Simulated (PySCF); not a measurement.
**MnSe₃⁺: structure of the singlet**


Method: PBE0, basis Mn def2-SVP, Se def2-SVP, no relativity, density fitting; program: PySCF 2.14.0.

### 1 Where the work starts

4 atoms, charge 1, spin multiplicity 1.

Bond lengths: Mn1–Se2 2.079 Å, Mn1–Se3 2.079 Å, Mn1–Se4 2.079 Å. Angles: Se2–Mn1–Se3 113.4°, Se2–Mn1–Se4 113.4°, Se3–Mn1–Se4 113.4°.

```xyz
4
charge 1 multiplicity 1
Mn    0.0000    0.0000   -0.4433
Se    2.0061    0.0000    0.1016
Se   -1.0030    1.7374    0.1016
Se   -1.0031   -1.7373    0.1016
```

### 2 First SCF at the start

One driver script runs all steps and calls PySCF; scf.py shows how it sets up the SCF of each step. The optimiser is the driver's own. After this first run the driver tries any further starts and a stability analysis.

File scf.py:

```python
from pyscf import gto, scf, dft
mol = gto.M(atom='''
Mn    -0.000000     0.000000    -0.443263
Se     2.006108    -0.000022     0.101573
Se    -1.003035     1.737351     0.101573
Se    -1.003073    -1.737329     0.101573''',
    basis={'Mn': 'def2-SVP', 'Se': 'def2-SVP'},
    charge=1, spin=0)
mf = dft.RKS(mol, xc='PBE0')
mf.grids.atom_grid = (50, 194)
aux = {'Mn': 'def2-universal-JKFIT', 'Se': 'def2-universal-JKFIT'}
mf = mf.density_fit(auxbasis=aux)
mf.conv_tol = 1e-08
mf.diis_space = 10
mf.max_cycle = 60
mf.init_guess = 'minao'
mf.verbose = 4
mf.kernel()
```

Run with:

```bash
$ OMP_NUM_THREADS=2 python axn.py task.json out
```

What it wrote, shortened:

```text
[... the frontier levels of the middle cycles are left out ...]
init E= -8350.03839793757
  HOMO = -0.22961864427322  LUMO = 0.00570193635082283  gap/eV = 6.40340
cycle= 1 E= -8344.27614368778  delta_E= 5.76  |g|= 4.33  |ddm|= 3.95
  HOMO = -0.995222763502877  LUMO = -0.983422359571333  gap/eV = 0.32111
cycle= 2 E= -8317.91781264192  delta_E= 26.4  |g|= 7.99  |ddm|= 17.7
  HOMO = -0.565935544282697  LUMO = -0.508923323656033  gap/eV = 1.55138
cycle= 3 E= -8342.6153649948  delta_E= -24.7  |g|= 6.18  |ddm|= 13.8
cycle= 4 E= -8345.84957714736  delta_E= -3.23  |g|= 5.61  |ddm|= 1.38
cycle= 5 E= -8344.06475933888  delta_E= 1.78  |g|= 6.02  |ddm|= 0.885
cycle= 6 E= -8344.20880991054  delta_E= -0.144  |g|= 5.99  |ddm|= 0.102
cycle= 7 E= -8343.53100834494  delta_E= 0.678  |g|= 6.07  |ddm|= 1.82
cycle= 8 E= -8345.95252670386  delta_E= -2.42  |g|= 5.67  |ddm|= 3.02
cycle= 9 E= -8345.99385738257  delta_E= -0.0413  |g|= 5.66  |ddm|= 0.0763
cycle= 10 E= -8345.85167218432  delta_E= 0.142  |g|= 5.68  |ddm|= 0.16
cycle= 11 E= -8345.50581037791  delta_E= 0.346  |g|= 5.74  |ddm|= 1.36
cycle= 12 E= -8307.387426271  delta_E= 38.1  |g|= 13.2  |ddm|= 17.8
cycle= 13 E= -8342.99538259163  delta_E= -35.6  |g|= 4.44  |ddm|= 15.8
cycle= 14 E= -8343.36480427915  delta_E= -0.369  |g|= 6.12  |ddm|= 7.48
[... 46 cycles left out ...]
SCF not converged.
init E= -8350.03839793757
[... 14 cycles left out ...]
cycle= 15 E= -8353.20082845922  delta_E= 1.89e-05  |g|= 0.0196  |ddm|= 0.0396
cycle= 16 E= -8353.20094832181  delta_E= -0.00012  |g|= 0.0126  |ddm|= 0.0248
cycle= 17 E= -8353.2008680904  delta_E= 8.02e-05  |g|= 0.0241  |ddm|= 0.0192
cycle= 18 E= -8353.2009551647  delta_E= -8.71e-05  |g|= 0.0106  |ddm|= 0.0133
cycle= 19 E= -8353.20096736466  delta_E= -1.22e-05  |g|= 0.00464  |ddm|= 0.0098
cycle= 20 E= -8353.20097431873  delta_E= -6.95e-06  |g|= 0.00212  |ddm|= 0.00722
SCF not converged.
init E= -8353.20097431873
cycle= 1 E= -8353.20095439332  delta_E= 1.99e-05  |g|= 0.0111  |ddm|= 0.00736
cycle= 2 E= -8353.2003019652  delta_E= 0.000652  |g|= 0.0639  |ddm|= 0.037
cycle= 3 E= -8353.20091868868  delta_E= -0.000617  |g|= 0.0174  |ddm|= 0.0231
cycle= 4 E= -8353.20097151714  delta_E= -5.28e-05  |g|= 0.00427  |ddm|= 0.00725
cycle= 5 E= -8353.20097516098  delta_E= -3.64e-06  |g|= 0.000903  |ddm|= 0.00221
cycle= 6 E= -8353.20097534513  delta_E= -1.84e-07  |g|= 0.000152  |ddm|= 0.000594
cycle= 7 E= -8353.20097535514  delta_E= -1e-08  |g|= 3.58e-05  |ddm|= 0.000244
cycle= 8 E= -8353.2009753571  delta_E= -1.96e-09  |g|= 1.68e-05  |ddm|= 0.00014
  HOMO = -0.454990851034849  LUMO = -0.404555989197134  gap/eV = 1.37240
Extra cycle  E= -8353.20097535675  delta_E= 3.55e-10  |g|= 7.45e-05  |ddm|= 0.000157
converged SCF energy = -8353.20097535675
```

This step, with its further starts and checks, took 28 s on 2 threads of AMD EPYC 7R43 (Zen 3), shared host.


The test of internal stability found no lower closed-shell solution.

### 3 Relaxation: PBE0 minimum start, singlet

The program finds C3v symmetry in the start, which this walk keeps. The walk stops when the largest gradient is under 0.0003 Eh/bohr and the energy has settled too.

Edit scf.py of step 2 so:

```diff
@@ -3 +3 @@
-Mn    -0.000000     0.000000    -0.443263
+Mn     0.000000    -0.000000    -0.443263
@@ -16 +15,0 @@
-mf.init_guess = 'minao'
```

Energy and gradient, step by step:

```
step   energy (Eh)  change (kJ/mol)  largest symmetric gradient (Eh/bohr)
   0  -8353.200975             0.00                               0.00014
```

The walk took 6.8 s.

Positions (Å) and forces (eV/Å) along the way:

```
step 0
Mn   0.000   0.000  -0.443  -0.026   0.000   0.001
Se   2.006   0.000   0.102   0.006   0.000  -0.019
Se  -1.003   1.737   0.102   0.010  -0.010   0.009
Se  -1.003  -1.737   0.102   0.010   0.010   0.009
```

End point (C3v, 0 steps, 0.0 kJ/mol gained): Mn–Se 2.079 Å (×3); Se–Mn–Se 113.4° (×3).

### 4 Vibrations and properties at this point

The point is checked on the finer grid, and tightened if its gradient asks for it. The Hessian and the dipole derivatives come from central differences of analytic gradients, with steps of 0.02 bohr.

Edit scf.py of step 3 so:

```diff
@@ -10 +10 @@
-mf.grids.atom_grid = (50, 194)
+mf.grids.atom_grid = (75, 302)
@@ -13 +13 @@
-mf.conv_tol = 1e-08
+mf.conv_tol = 1e-10
```

The driver hands on the density of the step before, so the log starts near convergence.

SCF at the final geometry:

```text
init E= -8353.20093700202
  HOMO = -0.454998455575539  LUMO = -0.404558263526342  gap/eV = 1.37255
cycle= 1 E= -8353.2009370019  delta_E= 1.2e-10  |g|= 2.58e-05  |ddm|= 1.39e-05
  HOMO = -0.455004627850139  LUMO = -0.404558352327846  gap/eV = 1.37271
cycle= 2 E= -8353.20093699338  delta_E= 8.52e-09  |g|= 0.000227  |ddm|= 0.000122
  HOMO = -0.454999074522954  LUMO = -0.404558258362767  gap/eV = 1.37256
cycle= 3 E= -8353.200937002  delta_E= -8.61e-09  |g|= 3.17e-07  |ddm|= 0.00011
  HOMO = -0.4549990815017  LUMO = -0.40455826494493  gap/eV = 1.37256
cycle= 4 E= -8353.20093700203  delta_E= -3.27e-11  |g|= 2.47e-07  |ddm|= 6.75e-07
  HOMO = -0.454999091550001  LUMO = -0.404558265866671  gap/eV = 1.37256
Extra cycle  E= -8353.20093700201  delta_E= 1.46e-11  |g|= 8.78e-07  |ddm|= 1.51e-06
converged SCF energy = -8353.20093700201
```

The whole step took 81 s.

Geometry: C3v; Mn–Se 2.079 Å (×3); Se–Mn–Se 113.4° (×3).

Harmonic modes (main isotopes):

| symmetry | ω (cm⁻¹) | IR (km/mol) | μ (u) |
| --- | --- | --- | --- |
| e | 13 | 0.3 | 75.66 |
| a1 | 58 | 0.2 | 63.03 |
| a1 | 327 | 2.1 | 72.53 |
| e | 442 | 6.5 | 61.30 |

No mode is clearly imaginary, but the lowest, 13 cm⁻¹, lies within the numerical noise, so the point is not shown to be a minimum.

Properties at this point:

| Property | Result |
| --- | --- |
| Dipole moment about the centre of mass | 0.03 D |
| Highest occupied level | -12.38 eV |
| Lowest empty level | -11.01 eV |
| Rotational constants | 0.03401, 0.03401, 0.01747 cm⁻¹ |
| Zero-point energy | 7.7 kJ/mol |
| Principal polarisabilities | 50.3, 122.8, 122.9 bohr³ |
| Principal traceless quadrupole moments about the centre of mass | -14.78, 7.39, 7.39 D Å |
| Rotational symmetry number | 3 |

Charges (e) and bond orders:

```json
{"atom": "Mn1", "Mulliken": "0.11", "Löwdin": "-0.34", "polar tensor": "0.48", "Mayer order to Mn1": "–"}
{"atom": "Se2,3,4", "Mulliken": "0.30", "Löwdin": "0.45", "polar tensor": "0.17", "Mayer order to Mn1": "1.96"}
```

Mulliken populations on Mn1: s 6.58, p 12.74, d 5.57, f 0.00.

### 5 A spin-polarised start

A stability analysis found the closed shell of the lowest minimum unstable towards spin polarisation, so the unrestricted solution is followed.

The program finds C3v symmetry in the start, which may break. Threshold on the gradient: 0.0003 Eh/bohr, with a further test on the energy change.

Edit scf.py of step 4 so:

```diff
@@ -9,2 +9,2 @@
-mf = dft.RKS(mol, xc='PBE0')
-mf.grids.atom_grid = (75, 302)
+mf = dft.UKS(mol, xc='PBE0')
+mf.grids.atom_grid = (50, 194)
@@ -13 +13 @@
-mf.conv_tol = 1e-10
+mf.conv_tol = 1e-08
```

Steps of the walk:

```
step   energy (Eh)  change (kJ/mol)  largest gradient (Eh/bohr)
   0  -8353.280156             0.00                     0.03861
   1  -8353.289354           -24.15                     0.02278
   2  -8353.295465           -40.19                     0.00884
   3  -8353.296742           -43.55                     0.00318
   4  -8353.297140           -44.59                     0.00272
   5  -8353.297427           -45.34                     0.00354
   6  -8353.297805           -46.34                     0.00375
   7  -8353.298088           -47.08                     0.00302
   8  -8353.298419           -47.95                     0.00155
   9  -8353.298573           -48.35                     0.00059
  10  -8353.298648           -48.55                     0.00055
  11  -8353.298670           -48.61                     0.00049
  12  -8353.298676           -48.62                     0.00035
  13  -8353.298677           -48.63                     0.00020
```

The walk took 2.7 min.

Positions (Å) and forces (eV/Å) along the way:

```
step 0
Mn   0.000   0.000  -0.443  -0.023   0.000  -1.451
Se   2.006   0.000   0.102   1.987   0.000   0.463
Se  -1.003   1.737   0.102  -0.982   1.707   0.494
Se  -1.003  -1.737   0.102  -0.982  -1.707   0.494
step 1
Mn   0.000   0.000  -0.480  -0.007   0.000  -0.826
Se   2.048   0.000   0.114   1.173   0.000   0.255
Se  -1.024   1.774   0.114  -0.583   1.014   0.285
Se  -1.024  -1.774   0.114  -0.583  -1.014   0.285
step 7
Mn  -0.001   0.000  -0.290   0.003   0.000   0.141
Se   2.274   0.000   0.051  -0.155   0.000  -0.045
Se  -1.137   1.971   0.050   0.076  -0.135  -0.048
Se  -1.137  -1.971   0.050   0.077   0.136  -0.048
step 13
Mn  -0.004   0.000  -0.033  -0.011   0.000   0.000
Se   2.268   0.000  -0.035   0.001   0.000   0.000
Se  -1.132   1.972  -0.036   0.005   0.005   0.000
Se  -1.132  -1.972  -0.036   0.005  -0.005   0.000
```

End point (D3h, 13 steps, 48.6 kJ/mol gained): Mn–Se 2.272 Å (×3); Se–Mn–Se 119.8° (×2), Se–Mn–Se 120.5°.

### 6 Vibrations and properties at this point

As before: finer grid, then central differences.

Edit scf.py of step 5 so:

```diff
@@ -3,4 +3,4 @@
-Mn     0.000000    -0.000000    -0.443263
-Se     2.006108    -0.000022     0.101573
-Se    -1.003035     1.737351     0.101573
-Se    -1.003073    -1.737329     0.101573''',
+Mn    -0.000000    -0.000000     0.000000
+Se     2.273110    -0.000025     0.000474
+Se    -1.136534     1.968584    -0.000237
+Se    -1.136577    -1.968559    -0.000237''',
@@ -10 +10 @@
-mf.grids.atom_grid = (50, 194)
+mf.grids.atom_grid = (75, 302)
@@ -13 +13 @@
-mf.conv_tol = 1e-08
+mf.conv_tol = 1e-10
```

Log of the central SCF (cycles and frontier levels):

```text
init E= -8353.2986967943
[... the frontier-level lines of each cycle are left out ...]
cycle= 1 E= -8353.29869678965  delta_E= 4.65e-09  |g|= 7.84e-05  |ddm|= 0.000163
cycle= 2 E= -8353.29869674659  delta_E= 4.31e-08  |g|= 0.00024  |ddm|= 0.000495
cycle= 3 E= -8353.29869679482  delta_E= -4.82e-08  |g|= 9.79e-06  |ddm|= 0.000371
cycle= 4 E= -8353.29869679484  delta_E= -2.73e-11  |g|= 2.45e-07  |ddm|= 8.02e-06
Extra cycle  E= -8353.29869679484  delta_E= 1.82e-12  |g|= 4.45e-07  |ddm|= 1.23e-06
converged SCF energy = -8353.29869679484  <S^2> = 3.6931099  2S+1 = 3.9714531
```

The whole step took 2.6 min on 2 threads of AMD EPYC 7R43 (Zen 3), shared host.

Geometry: D3h; Mn–Se 2.273 Å (×3); Se–Mn–Se 120.0° (×3).

Modes, for the most abundant isotopes:

```csv
symmetry,ω (cm⁻¹),IR (km/mol),μ (u)
e',32,1.2,76.00
a2'',36,2.7,58.34
a1',139,0.0,79.92
e',309,51.8,60.62
```

All wavenumbers are real: a minimum.

Properties at this point:

| Property | Result |
| --- | --- |
| Dipole moment about the centre of mass | 0.00 D |
| Highest occupied level | -11.88 eV |
| Lowest empty level | -9.87 eV |
| Rotational constants | 0.02722, 0.02722, 0.01361 cm⁻¹ |
| Zero-point energy | 5.1 kJ/mol |
| Principal polarisabilities | 48.3, 171.3, 171.3 bohr³ |
| Principal traceless quadrupole moments about the centre of mass | -10.55, 5.27, 5.27 D Å |
| Entropy at 298.15 K and 1 bar | 390.1 J/(mol K) |
| Heat capacity Cp at 298.15 K | 80.0 J/(mol K) |
| Enthalpy at 298.15 K above 0 K | 20.66 kJ/mol |
| Rotational symmetry number | 6 |
| Spin squared ⟨S²⟩ | 3.693 |

Populations by atom (charges in e):

| atom | Mulliken | Löwdin | polar tensor | spin (Mulliken) | Mayer order to Mn1 |
| --- | --- | --- | --- | --- | --- |
| Mn1 | 0.27 | 0.02 | -0.33 | -4.62 | – |
| Se2,3,4 | 0.24 | 0.33 | 0.44 | 1.54 | 1.29 |

Mulliken populations on Mn1: s 6.56, p 12.95, d 5.22, f 0.00.

### 7 The points found, side by side

| spin | group | bonds | imaginary modes (cm⁻¹) | ΔE (kJ/mol) | with zero-point energy |
| --- | --- | --- | --- | --- | --- |
| broken-symmetry (Ms = 0) | D3h | Mn–Se 2.273 Å (×3) | none | 0.0 | 0.0 |
| singlet | C3v | Mn–Se 2.079 Å (×3) | none | 256.7 | 259.3 |

### 8 What came out

| quantity | value |
| --- | --- |
| minimum | broken-symmetry (Ms = 0), D3h |
| geometry | Mn–Se 2.273 Å (×3); Se–Mn–Se 120.0° (×3) |
| wavenumbers (cm⁻¹) | 32 (e'), 36 (a2''), 139 (a1'), 309 (e') |
| dipole moment (centre of mass) | 0.00 D |
| highest occupied, lowest empty level (either spin) | -11.88, -9.87 eV |
| polar-tensor charge of Mn1 | -0.33 e |
| zero-point energy | 5.1 kJ/mol |
| entropy at 298.15 K | 390.1 J/(mol K) |
| ⟨S²⟩ | 3.693 |

In words: The PBE0 minimum start (C3v) ends in a minimum of D3h symmetry. The determinant is spin-contaminated (⟨S²⟩ = 3.69 against 0.00), so it is no pure spin state. In the infrared the band at 309 cm⁻¹ (e') leads. Other starts or spin states, not run here, may lie lower. The determinant is spin-contaminated (⟨S²⟩ = 3.69, pure value 0.00).

The search up to here took 8 min.
